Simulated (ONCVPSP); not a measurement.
# An ONCV potential for lutetium, from input to tests

Aim: build the potential from the settings below, then test how well it stands in for the atom: other configurations, scattering, ghost states and the plane-wave cutoff that it needs.

Program: ONCVPSP 4.0.1. Reference atom: LDA (Perdew-Wang 92), scalar-relativistic, spherical and spin-unpolarised. All values are calculated.

### 1 Settings

The settings as typed:

```
element                 : lutetium (Lu, Z = 71)
type                    : optimised norm-conserving Vanderbilt (ONCV)
frozen core             : [Kr] 4d10
valence charge          : 25
reference configuration : 4f14 5s2 5p6 5d1 6s2
partial waves           : 5s+6s: rc 1.55 bohr, ncon 3, nbas 7, qcut 6.4 1/bohr, 2 projectors; 5p: rc 1.40 bohr, ncon 4, nbas 8, qcut 5.3 1/bohr, 2 projectors, debl 4 Ha; 5d: rc 3.00 bohr, ncon 3, nbas 8, qcut 5.3 1/bohr, 1 projector; 4f: rc 1.00 bohr, ncon 3, nbas 6, qcut 15 1/bohr, local
local potential         : the f channel
core correction         : Teter function, fcfact 5.5, rcfact 1.35
```

The outer shells as boxes (Hund's rule for the drawing; the calculation is spin-unpolarised):

```
[Kr] core
4d [↑↓][↑↓][↑↓][↑↓][↑↓]
4f [↑↓][↑↓][↑↓][↑↓][↑↓][↑↓][↑↓]
5s [↑↓]
5p [↑↓][↑↓][↑↓]
5d [↑ ][  ][  ][  ][  ]
6s [↑↓]
```

The nodes and maxima of the atom's own shells, from an earlier all-electron run, set the scale for the radii.

All-electron outer shells of the reference configuration (LDA (PZ), scalar-relativistic, ld1.x):

| shell | level (eV) | outermost node (bohr) | outermost maximum (bohr) |
| --- | --- | --- | --- |
| 4d | -191.71 | 0.23 | 0.48 |
| 5s | -61.19 | 0.57 | 1.04 |
| 5p | -31.78 | 0.61 | 1.19 |
| 4f | -9.81 | – | 0.47 |
| 6s | -4.81 | 1.41 | 3.00 |
| 5d | -1.92 | 0.68 | 1.84 |
| 6p | -1.40 | 1.73 | 4.32 |

### 2 The generation run

File Lu.dat:

```
# ATOM AND REFERENCE CONFIGURATION
# atsym  z   nc   nv     iexc    psfile
  Lu 71.00    9    5  -001012      upf
#
#   n    l    f
    1    0    2.00
    2    0    2.00
    2    1    6.00
    3    0    2.00
    3    1    6.00
    3    2   10.00
    4    0    2.00
    4    1    6.00
    4    2   10.00
    4    3   14.00
    5    0    2.00
    5    1    6.00
    5    2    1.00
    6    0    2.00
#
# PSEUDOPOTENTIAL AND OPTIMIZATION
# lmax
    3
#
#   l,   rc,      ep,       ncon, nbas, qcut
    0    1.55    0.00    3    7    6.40
    1    1.40    0.00    4    8    5.30
    2    3.00    0.00    3    8    5.30
    3    1.00    0.00    3    6   15.00
#
# LOCAL POTENTIAL
# lloc, lpopt,  rc(5),   dvloc0
    3    5    1.00    0.00
#
# VANDERBILT-KLEINMAN-BYLANDER PROJECTORs
# l, nproj, debl
    0    2    3.60
    1    2    4.00
    2    1    3.60
    3    0    3.50
#
# MODEL CORE CHARGE
# icmod, fcfact, rcfact
    3    5.50    1.35
#
# LOG DERIVATIVE ANALYSIS
# epsh1, epsh2, depsh
   -4.00    5.00    0.02
#
# OUTPUT GRID
# rlmax, drl
    6.00    0.01
#
# TEST CONFIGURATIONS
# ncnf
    4
# nvcnf
#   n    l    f
    5
    4    3   14.00
    5    0    2.00
    5    1    6.00
    5    2    1.00
    6    0    1.00
#
    5
    4    3   14.00
    5    0    2.00
    5    1    6.00
    5    2    1.00
    6    0    0.00
#
    5
    4    3   14.00
    5    0    2.00
    5    1    6.00
    5    2    0.00
    6    0    0.00
#
    6
    4    3   14.00
    5    0    2.00
    5    1    6.00
    5    2    1.00
    6    0    0.00
    6    1    2.00
#
```

Started as:

```console
$ oncvpsp.x < Lu.dat > Lu.out
```

The output, Lu.out (without the consistency checks and plot data):

```text
ONCVPSP  (Optimized Norm-Conservinng Vanderbilt PSeudopotential)
scalar-relativistic version 4.0.1

#   n    l    f        energy (Ha)
    1    0    2.00    -2.3222440E+03
    2    0    2.00    -3.9534229E+02
    2    1    6.00    -3.4792501E+02
    3    0    2.00    -8.9572472E+01
    3    1    6.00    -7.5345648E+01
    3    2   10.00    -5.8237696E+01
    4    0    2.00    -1.7807211E+01
    4    1    6.00    -1.3136714E+01
    4    2   10.00    -7.0452160E+00
    4    3   14.00    -3.6053176E-01
    5    0    2.00    -2.2489255E+00
    5    1    6.00    -1.1681500E+00
    5    2    1.00    -7.0436066E-02
    6    0    2.00    -1.7645374E-01

Reference configufation results
  iterations    35
  all-electron total energy (Ha)   -1.45545224D+04

Begin loop to  construct optimized pseudo wave functions
and semi-local pseudopoentials for all angular momenta

Calculating optimized projector #   1

 for l=   0

    Fraction of norm inside rc  0.843450
    Optimizing pswf for qcut=   6.41 a_B^-1,  ecut=  20.55 Ha
    Residual kinetic energy error=  9.62D-05 Ha

    Energy error per electron        Cutoff
         Ha          eV             Ha
         0.01000     0.27211       13.28
         0.00100     0.02721       17.05
         0.00010     0.00272       20.72
         0.00001     0.00027       73.69

Calculating optimized projector #   2

 for l=   0

    Fraction of norm inside rc  0.037969
    Optimizing pswf for qcut=   6.41 a_B^-1,  ecut=  20.55 Ha
    Residual kinetic energy error=  3.00D-05 Ha

    Energy error per electron        Cutoff
         Ha          eV             Ha
         0.01000     0.27211        9.81
         0.00100     0.02721       15.25
         0.00010     0.00272       18.76
         0.00001     0.00027       28.62

   Wellstate for l =  1  n =  7
     eigenvalue =   2.8318
     asymptotic potential =   3.3318
     half-point radius =  2.9280

Calculating optimized projector #   1

 for l=   1

    Fraction of norm inside rc  0.559044
    Optimizing pswf for qcut=   5.31 a_B^-1,  ecut=  14.09 Ha
    Residual kinetic energy error=  8.31D-03 Ha

    Energy error per electron        Cutoff
         Ha          eV             Ha
         0.01000     0.27211       12.90
         0.00100     0.02721       82.08
         0.00010     0.00272      104.57
         0.00001     0.00027      137.96

Calculating optimized projector #   2

 for l=   1

    Fraction of norm inside rc  0.069615
    Optimizing pswf for qcut=   5.31 a_B^-1,  ecut=  14.09 Ha
    Residual kinetic energy error=  9.17D-03 Ha

    Energy error per electron        Cutoff
         Ha          eV             Ha
         0.01000     0.27211       13.47
         0.00100     0.02721       33.53
         0.00010     0.00272       70.89
         0.00001     0.00027      109.04

Calculating optimized projector #   1

 for l=   2

    Fraction of norm inside rc  0.627482
    Optimizing pswf for qcut=   5.30 a_B^-1,  ecut=  14.05 Ha
    Residual kinetic energy error=  4.30D-08 Ha

    Energy error per electron        Cutoff
         Ha          eV             Ha
         0.01000     0.27211        6.27
         0.00100     0.02721        8.39
         0.00010     0.00272       10.13
         0.00001     0.00027       11.41

Calculating optimized projector #   1

 for l=   3

    Fraction of norm inside rc  0.812477
    Optimizing pswf for qcut=  15.01 a_B^-1,  ecut= 112.60 Ha
    Residual kinetic energy error=  3.24D-04 Ha

    Energy error per electron        Cutoff
         Ha          eV             Ha
         0.01000     0.27211       94.96
         0.00100     0.02721      106.24
         0.00010     0.00272      182.36

Construct Vanderbilt / Kleinmman-Bylander projectors

B matrix Hermiticity error, ll=   0
   1   2    2.2256E-04

  Orthonormal projector coefficients  3.2647E+01  2.3395E+00

B matrix Hermiticity error, ll=   1
   1   2   -5.7033E-04

  Orthonormal projector coefficients  2.8642E+01  2.4529E+00

Model core correction analysis
  based on d2Exc/dn_idn_j

d2excae - all-electron derivatives

   -2.077374D-02   -1.162492D-02   -8.661729D-03   -2.472026D-03
   -1.061760D-03
   -1.162479D-02   -2.427625D-02   -2.149248D-02   -7.070892D-03
   -1.794307D-03
   -8.661615D-03   -2.149245D-02   -2.197969D-02   -1.034716D-02
   -3.427832D-03
   -2.471969D-03   -7.070886D-03   -1.034705D-02   -1.649625D-02
   -1.673060D-02
   -1.061695D-03   -1.794262D-03   -3.427517D-03   -1.672647D-02
   -2.371730D-02

d2excps - pseudofunction derivatives with no core correction

   -3.946505D-02   -1.789050D-02   -1.164789D-02   -2.490710D-03
   -1.566921D-03
   -1.789049D-02   -2.485698D-02   -2.217915D-02   -7.077733D-03
   -1.848954D-03
   -1.164784D-02   -2.217910D-02   -2.286344D-02   -1.056706D-02
   -3.459605D-03
   -2.490655D-03   -7.077714D-03   -1.056693D-02   -1.700485D-02
   -1.684047D-02
   -1.566870D-03   -1.848912D-03   -3.459291D-03   -1.683637D-02
   -2.371462D-02

rms 2nd derivative error    4.236395E-03

rmatch, rhocmatch    0.6264   73.7643

Teter function model core charge with specified parameters

d2excps - pseudofunction derivatives with core correction

   -2.481380D-02   -1.369795D-02   -9.669584D-03   -2.336504D-03
   -1.216437D-03
   -1.369785D-02   -2.257465D-02   -2.093998D-02   -6.943620D-03
   -1.680444D-03
   -9.669472D-03   -2.093991D-02   -2.212827D-02   -1.048066D-02
   -3.372740D-03
   -2.336444D-03   -6.943594D-03   -1.048052D-02   -1.699290D-02
   -1.683165D-02
   -1.216373D-03   -1.680396D-03   -3.372425D-03   -1.682754D-02
   -2.370159D-02

rms 2nd derivative error    1.112271E-03

Pseudoatom total energy -266.125796

Diagnostic tests using Vanderbilt-Kleinman-Bylander pseudopotentials
  1 or more projectors used as specified by nproj input data

   l    rcore       rmatch      e in        delta e   norm test  slope test

   0   1.5550988   1.6023150  -2.2489255   0.0000590   1.0001926   1.0002271
   0   1.5550988   1.6023150  -0.1764537   0.0000034   1.0000451   1.0000508

   1   1.4047283   1.4473789  -1.1681500  -0.0000073   1.0001730   1.0002113
   1   1.4047283   1.4473789   2.8318500   0.0000378   1.0004837   1.0004837

   2   3.0028655   3.0940390  -0.0704361  -0.0000016   0.9999998   0.9999831

   3   1.0048596   1.0353694  -0.3605318  -0.0000787   0.9999627   0.9998867

 Testing for bound ghosts
   n   l    E NL Schr. Eq   E Basis Diag.   E Cutoff

       0                      -19.994643     78.25  WARNING - GHOST(-)
   1   0       -2.248866       -2.242755     78.25
   2   0       -0.176450       -0.045759     78.25

       1                       -3.395589    153.02  WARNING - GHOST(-)
   2   1       -1.168157       -1.166623    153.02

   3   2       -0.070438       -0.066835     28.60

 Testing for highly-localized positive-energy ghosts
       l    <radius>/rc     E Basis Diag.   E Cutoff

       2        0.196907        0.855451     28.60  WARNING - GHOST(+)

Test configuration 0

   n   l     f        eae           eps        diff
   1   0  2.0000-2322.24401022
   2   0  2.0000 -395.34228848
   2   1  6.0000 -347.92501309
   3   0  2.0000  -89.57247164
   3   1  6.0000  -75.34564769
   3   2 10.0000  -58.23769575
   4   0  2.0000  -17.80721084
   4   1  6.0000  -13.13671423
   4   2 10.0000   -7.04521596
   4   3 14.0000   -0.36053176   -0.36061045   -7.87D-05
   5   0  2.0000   -2.24892546   -2.24886649    5.90D-05
   5   1  6.0000   -1.16815000   -1.16815728   -7.28D-06
   5   2  1.0000   -0.07043607   -0.07043766   -1.60D-06
   6   0  2.0000   -0.17645374   -0.17645032    3.42D-06

    Total energies and differences
      AE_ref= -1.45545224D+04  AE_tst= -1.45545224D+04  dif=  0.00D+00
      PS_ref= -2.66125796D+02  PS_tst= -2.66125796D+02  dif=  5.68D-14
      PSP excitation error= -5.68D-14

Test configuration 1

   n   l     f        eae           eps        diff
   1   0  2.0000-2322.49614261
   2   0  2.0000 -395.59307610
   2   1  6.0000 -348.17588186
   3   0  2.0000  -89.82281285
   3   1  6.0000  -75.59599748
   3   2 10.0000  -58.48803200
   4   0  2.0000  -18.05772098
   4   1  6.0000  -13.38727143
   4   2 10.0000   -7.29579074
   4   3 14.0000   -0.61103807   -0.61226201   -1.22D-03
   5   0  2.0000   -2.49978244   -2.50012209   -3.40D-04
   5   1  6.0000   -1.41861509   -1.41884753   -2.32D-04
   5   2  1.0000   -0.29946082   -0.29949966   -3.88D-05
   6   0  1.0000   -0.38539707   -0.38540222   -5.15D-06

    Total energies and differences
      AE_ref= -1.45545224D+04  AE_tst= -1.45542440D+04  dif=  2.78D-01
      PS_ref= -2.66125796D+02  PS_tst= -2.65847343D+02  dif=  2.78D-01
      PSP excitation error= -7.09D-05

Test configuration 2

   n   l     f        eae           eps        diff
   1   0  2.0000-2322.79349022
   2   0  2.0000 -395.88840786
   2   1  6.0000 -348.47135001
   3   0  2.0000  -90.11703373
   3   1  6.0000  -75.89023649
   3   2 10.0000  -58.78231465
   4   0  2.0000  -18.35232717
   4   1  6.0000  -13.68200396
   4   2 10.0000   -7.59062942
   4   3 14.0000   -0.90571915   -0.90841009   -2.69D-03
   5   0  2.0000   -2.79517797   -2.79596977   -7.92D-04
   5   1  6.0000   -1.71226455   -1.71280336   -5.39D-04
   5   2  1.0000   -0.56362515   -0.56369454   -6.94D-05

    Total energies and differences
      AE_ref= -1.45545224D+04  AE_tst= -1.45537455D+04  dif=  7.77D-01
      PS_ref= -2.66125796D+02  PS_tst= -2.65348631D+02  dif=  7.77D-01
      PSP excitation error= -2.52D-04

Test configuration 3

psatom: WARNING lschvkbb convergence error n,l,iter=   3   2   3
ea(ii),et,emin,emax -7.043766E-02 -7.748143E-02 -7.748143E-02 -7.748143E-02
run_config: WARNING for fully non-local PS atom, stg. 1
 WARNING no output for configuration 4

Test configuration 4

   n   l     f        eae           eps        diff
   1   0  2.0000-2322.34977494
   2   0  2.0000 -395.44686156
   2   1  6.0000 -348.02958264
   3   0  2.0000  -89.67661718
   3   1  6.0000  -75.44978917
   3   2 10.0000  -58.34185112
   4   0  2.0000  -17.91177033
   4   1  6.0000  -13.24135752
   4   2 10.0000   -7.14992818
   4   3 14.0000   -0.46522239   -0.46694703   -1.72D-03
   5   0  2.0000   -2.35455552   -2.35485067   -2.95D-04
   5   1  6.0000   -1.27254705   -1.27271661   -1.70D-04
   5   2  1.0000   -0.15015311   -0.15010848    4.46D-05
   6   1  2.0000   -0.09483442   -0.09483475   -3.30D-07

    Total energies and differences
      AE_ref= -1.45545224D+04  AE_tst= -1.45542553D+04  dif=  2.67D-01
      PS_ref= -2.66125796D+02  PS_tst= -2.65858594D+02  dif=  2.67D-01
      PSP excitation error= -7.56D-05
```

Wall time 3.7 s (1 thread of Intel Xeon 6975P-C, shared host).

Partial waves on a coarse radial grid (AE all-electron, PS pseudo):

```tsv
r (bohr)	5s AE	5s PS	5d AE	5d PS
0.150	0.3882	0.1128	0.1369	0.0020
0.300	-0.3801	0.2540	-0.1492	0.0150
0.450	-0.4723	0.4342	-0.2302	0.0474
0.600	0.1513	0.6381	-0.1026	0.1025
0.750	0.7180	0.8291	0.0804	0.1783
0.900	1.0176	0.9661	0.2468	0.2676
1.050	1.0922	1.0215	0.3765	0.3608
1.200	1.0307	0.9921	0.4696	0.4478
1.350	0.9042	0.8944	0.5322	0.5201
1.500	0.7576	0.7573	0.5710	0.5729
1.650	0.6154	0.6153	0.5922	0.6049
1.800	0.4892	0.4891	0.6005	0.6182
1.950	0.3826	0.3825	0.5995	0.6170
2.100	0.2957	0.2957	0.5920	0.6058
2.250	0.2265	0.2264	0.5799	0.5891
2.400	0.1722	0.1722	0.5648	0.5698
2.550	0.1302	0.1302	0.5477	0.5498
2.700	0.0980	0.0980	0.5293	0.5299
2.850	0.0735	0.0735	0.5101	0.5102
3.000	0.0549	0.0549	0.4906	0.4906
3.150	0.0410	0.0410	0.4710	0.4710
3.300	0.0305	0.0305	0.4516	0.4516
3.450	0.0226	0.0226	0.4323	0.4323
3.600	0.0168	0.0168	0.4134	0.4134
3.750	0.0124	0.0124	0.3949	0.3949
3.900	0.0092	0.0092	0.3768	0.3768
```

Densities times 4π (e/bohr³); a dash where the program caps the true core:

```tsv
r (bohr)	pseudo valence	true core	model core
0.150	2.517	–	367.2
0.450	89.93	229.4	161.4
0.750	38.41	26.4	26.53
1.050	12.02	1.794	0.8509
1.350	5.425	0.1224	0.006423
1.650	2.184	0.008896	0.0001572
1.950	0.9081	0.0006852	0.0002226
2.250	0.428	5.511e-05	3.765e-05
2.550	0.2386	4.597e-06	0
2.850	0.1529	4e-07	0
3.150	0.106	0	0
3.450	0.07581	0	0
3.750	0.05462	0	0
```

### 3 Transferability, from the output's test configurations

1 test gave no usable energy difference (4f14 5s2 5p6 5d0 6s0).

Energies count from the reference configuration 4f14 5s2 5p6 5d1 6s2; the error is all-electron less pseudo.

| valence configuration | charge | ΔE all-electron (eV) | error AE − PS (meV) |
| --- | --- | --- | --- |
| 4f14 5s2 5p6 5d1 6s1 | +1 | 7.575 | -1.9 |
| 4f14 5s2 5p6 5d1 6s0 | +2 | 21.141 | -6.9 |
| 4f14 5s2 5p6 5d1 6s0 6p2 | 0 | 7.269 | -2.1 |

### 4 Logarithmic derivatives

Taken from the files of the generation run. The phase is arctan(r·R′/R) of the radial function R, unwrapped, with energies in Ha. A pole is an energy at which the radial function vanishes at the test radius. The pseudo phase is shifted by a multiple of π to meet the all-electron one at the reference energy. Levels narrower than the energy grid can be missing from the poles. The last column is the largest difference on the grid between −0.5 and +0.5 Ha.

| channel | radius (bohr) | reference (Ha) | poles AE | poles PS | window around the reference with phases within 0.05 rad (Ha) | largest difference near zero (rad) |
| --- | --- | --- | --- | --- | --- | --- |
| s | 1.57 | -0.18 | -1.12 | -1.12 | below 3.4 | 0.000 |
| p | 1.42 | -1.17 | 1.78 | -3.39, 1.78 | above -3.3 | 0.000 |
| d | 3.04 | -0.07 | 0.20, 2.51 | 0.20, 0.58, 2.75 | below 0.5 | 0.005 |
| f | 1.02 | -0.36 | 0.93 | 1.23 | -1.0 to 1.2 | 0.017 |

Phases (rad) along the scan:

```tsv
E (Ha)	f AE	f PS	p AE	p PS
-3.98	1.030	1.111	0.988	4.120
-3.50	0.961	1.055	0.847	3.937
-3.02	0.861	0.974	0.609	0.623
-2.54	0.707	0.845	0.200	0.205
-2.06	0.448	0.616	-0.360	-0.359
-1.58	0.009	0.174	-0.821	-0.821
-1.10	-0.562	-0.491	-1.097	-1.097
-0.62	-1.008	-1.002	-1.259	-1.259
-0.14	-1.275	-1.272	-1.363	-1.363
0.34	-1.438	-1.421	-1.435	-1.435
0.82	-1.549	-1.514	-1.490	-1.490
1.30	-1.633	-1.579	-1.534	-1.534
1.78	-1.703	-1.627	-1.571	-1.571
2.26	-1.766	-1.666	-1.604	-1.604
2.74	-1.828	-1.699	-1.635	-1.635
3.22	-1.893	-1.728	-1.666	-1.666
3.70	-1.964	-1.756	-1.698	-1.698
4.18	-2.049	-1.781	-1.734	-1.734
4.66	-2.153	-1.807	-1.775	-1.775
```

### 5 Plane-wave cutoff and ghosts

From the same output: the cutoffs (Ha) at which the residual kinetic energy of the hardest occupied pseudo-wave falls to 1 and 0.1 mHa per electron are 106 Ha and 182 Ha.

The program's own ghost test: GHOST(-) flagged for s at -544.1 eV, p at -92.4 eV; GHOST(+) flagged for d at 23.3 eV.

Cutoff (Ha) at which the first wave of each channel reaches a given error (Ha per electron):

```tsv
error	s	p	d	f
1.0e-02	13.3	12.9	6.3	95.0
3.2e-03	15.4	30.6	7.4	100.7
1.0e-03	17.0	82.1	8.4	106.2
3.2e-04	18.7	96.4	9.3	113.3
1.0e-04	20.7	104.6	10.1	182.4
```

### 6 Results

| quantity | value |
| --- | --- |
| cutoffs for 1 and 0.1 mHa per electron, occupied waves | 106 Ha and 182 Ha |
| bound ghosts | s at -544.08 eV, p at -92.40 eV |
| GHOST(+) flags | d at 23 eV |
| largest test error (AE − PS) | -6.9 meV, for 4f14 5s2 5p6 5d1 6s0 (1 test unsolved) |
| largest phase difference near zero energy, channels read | 0.017 rad |
| rms error of d²Exc/dn², without and with the model core | 4.24 and 1.11 mHa |

What this shows: It has a bound ghost (s, p), a state that the atom doesn't have, and that rules the file out. By total energies transferability is good where solved: the largest error is 6.9 meV on 21.1 eV, for 4f14 5s2 5p6 5d1 6s0. Atomic tests can pass in spite of a ghost, since they solve only for the levels asked. Of the tests 1 gave no usable energy difference, which is a warning in itself. By its cutoff, 106 Ha for the looser tolerance, it is very hard. At the looser tolerance the 4f wave is the slowest; 5p needs 82 Ha. Near zero energy the phases of the channels with partial waves agree within 0.017 rad. The pseudo curves have poles with no partner nearby in the atom's: p at -3.39 Ha, d at 0.58 Ha. At positive energy that is a spurious or a displaced resonance. The program also flags highly localised states, GHOST(+) (d).
